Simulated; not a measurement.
**Si3H7 (SMILES [SiH3][SiH][SiH3]): UBHLYP/cc-pVDZ**

What is the electronic atomisation energy of Si3H7 at UBHLYP/cc-pVDZ? 

Program for the calculation: unnamed code.

26 further runs of the same task are left out: 26 set aside as unsound or not needed. Runs told in other sessions of the task aren't counted.

### Step 1. The molecule

The species is Si3H7 (10 atoms), meant as a doublet with charge 0. SMILES: `[SiH3][SiH][SiH3]`. The shape is that of a PBE0-D4/def2-TZVP optimisation.

Bond lengths: Si1–Si2 2.324 Å, Si2–Si3 2.324 Å, Si1–H4 1.487 Å, Si1–H5 1.487 Å, Si1–H6 1.490 Å, Si2–H7 1.491 Å, Si3–H8 1.487 Å, Si3–H9 1.490 Å, Si3–H10 1.487 Å. Some angles: Si1–Si2–Si3 117.3°, Si1–Si2–H7 113.2°, Si3–Si2–H7 113.2°, Si2–Si1–H4 108.6°, Si2–Si1–H5 110.1°, Si2–Si1–H6 112.2°, Si2–Si3–H8 108.6°, Si2–Si3–H9 112.2°, Si2–Si3–H10 110.1°, H4–Si1–H5 109.1°.

### Step 2. The energy at UBHLYP/cc-pVDZ

The input, in.yaml:

```yaml
crystal:
  periodic: [false, false, false]
  atoms:
    - symbol: Si
      position_ang: [-1.326900, 0.854900, -1.209200]
    - symbol: Si
      position_ang: [0.719400, -0.131600, -0.719600]
    - symbol: Si
      position_ang: [1.000400, -1.003300, 1.416100]
    - symbol: H
      position_ang: [-2.411900, -0.065200, -0.777100]
    - symbol: H
      position_ang: [-1.443700, 1.089800, -2.673000]
    - symbol: H
      position_ang: [-1.505500, 2.157900, -0.508900]
    - symbol: H
      position_ang: [1.885800, 0.672200, -1.184600]
    - symbol: H
      position_ang: [-0.178100, -1.849500, 1.741300]
    - symbol: H
      position_ang: [1.115000, 0.064100, 2.449300]
    - symbol: H
      position_ang: [2.228500, -1.840300, 1.468800]
basis:
  gaussian: {orbitals: cc-pVDZ}
magnetization: {spin_polarized: true, initial_magnetization: 1}
hamiltonian: {xc: {name: BHLYP}}
accuracy: high
output: {orbitals: {seedname: orbitals}}
```

Command:

```
dft run in.yaml --threads 1 --pin off --max-ram 3480MiB --events-out events.jsonl --progress --plain --runs-dir runs
```

What it wrote:

```text
Warning: RAYON_NUM_THREADS=1 ignored (pool sized by the plan → 1); use --threads N
Functional definition: BHLYP
  name "BHLYP"
  parameter a = 0.5
  exchange = (1 - a)*b88_x + a*exact_x
  correlation = lyp_c
2120 factors; integrals over basis functions are off by at most 3.8e-9 eV
mean field evaluation 1: about -23744.6772 eV, gradient 6.0e0 eV
mean field evaluation 2: about -23745.0715 eV, gradient 1.8e0 eV
mean field evaluation 4: about -23745.1088 eV, gradient 1.4e-1 eV
mean field evaluation 8: about -23745.1151 eV, gradient 5.2e-3 eV
mean field evaluation 16: about -23745.1151 eV, gradient 5.1e-6 eV
mean field -23745.11512896 eV, -872.6168859722 hartree, gradient 3.8e-8 eV, S^2 0.754368; 0 other end points of the search recorded, 0 dependent functions left out
reference -23745.11516207 eV, -872.6168871888 hartree; 25, 24 occupied and 64, 65 virtual orbitals, 2120 factors
Total energy: -23745.11516207 eV, -872.6168871888 hartree
```

It took 12 s on 1 thread of Intel Xeon Platinum 8375C at 2.90GHz (Ice Lake), shared host; peak memory 0.5 GiB.

### Step 3. The H atom at the same level

The input, in.yaml:

```yaml
crystal:
  periodic: [false, false, false]
  atoms:
    - {symbol: H, position_ang: [0.000000, 0.000000, 0.000000]}
basis:
  gaussian:
    orbitals: cc-pVDZ
magnetization:
  spin_polarized: true
  initial_magnetization: 1
hamiltonian:
  xc: {name: BHLYP}
accuracy: high
```

Run the same way, it converges to -0.49784 Eh (log not shown).

### Step 4. The Si atom, same level

The input, job.yaml:

```yaml
crystal:
  periodic: [false, false, false]
  atoms:
    - {symbol: Si, position_ang: [0.000000, 0.000000, 0.000000]}
basis:
  gaussian:
    orbitals: cc-pVDZ
magnetization:
  spin_polarized: true
  initial_magnetization: 2
hamiltonian:
  xc: {name: BHLYP}
accuracy: high
```

Run the same way, it converges to -289.37534 Eh (log not shown).

### Step 5. Outcome

Level: UBHLYP/cc-pVDZ.

| quantity | value |
| --- | --- |
| molecule: total energy | -872.61689 Eh |
| molecule: HOMO energy (highest over α and β) | -6.87 eV |
| molecule: LUMO energy (lowest over α and β) | -1.92 eV |
| molecule: ⟨S²⟩ | 0.754 |
| H atom: total energy | -0.49784 Eh |
| H atom: ⟨S²⟩ | 0.750 |
| Si atom: total energy | -289.37534 Eh |
| Si atom: ⟨S²⟩ | 2.005 |
| electronic atomisation energy | 27.374 eV |

What this shows: Taking the molecule apart into free atoms costs 27.37 eV (631 kcal/mol), before zero-point energy and without spin-orbit coupling.
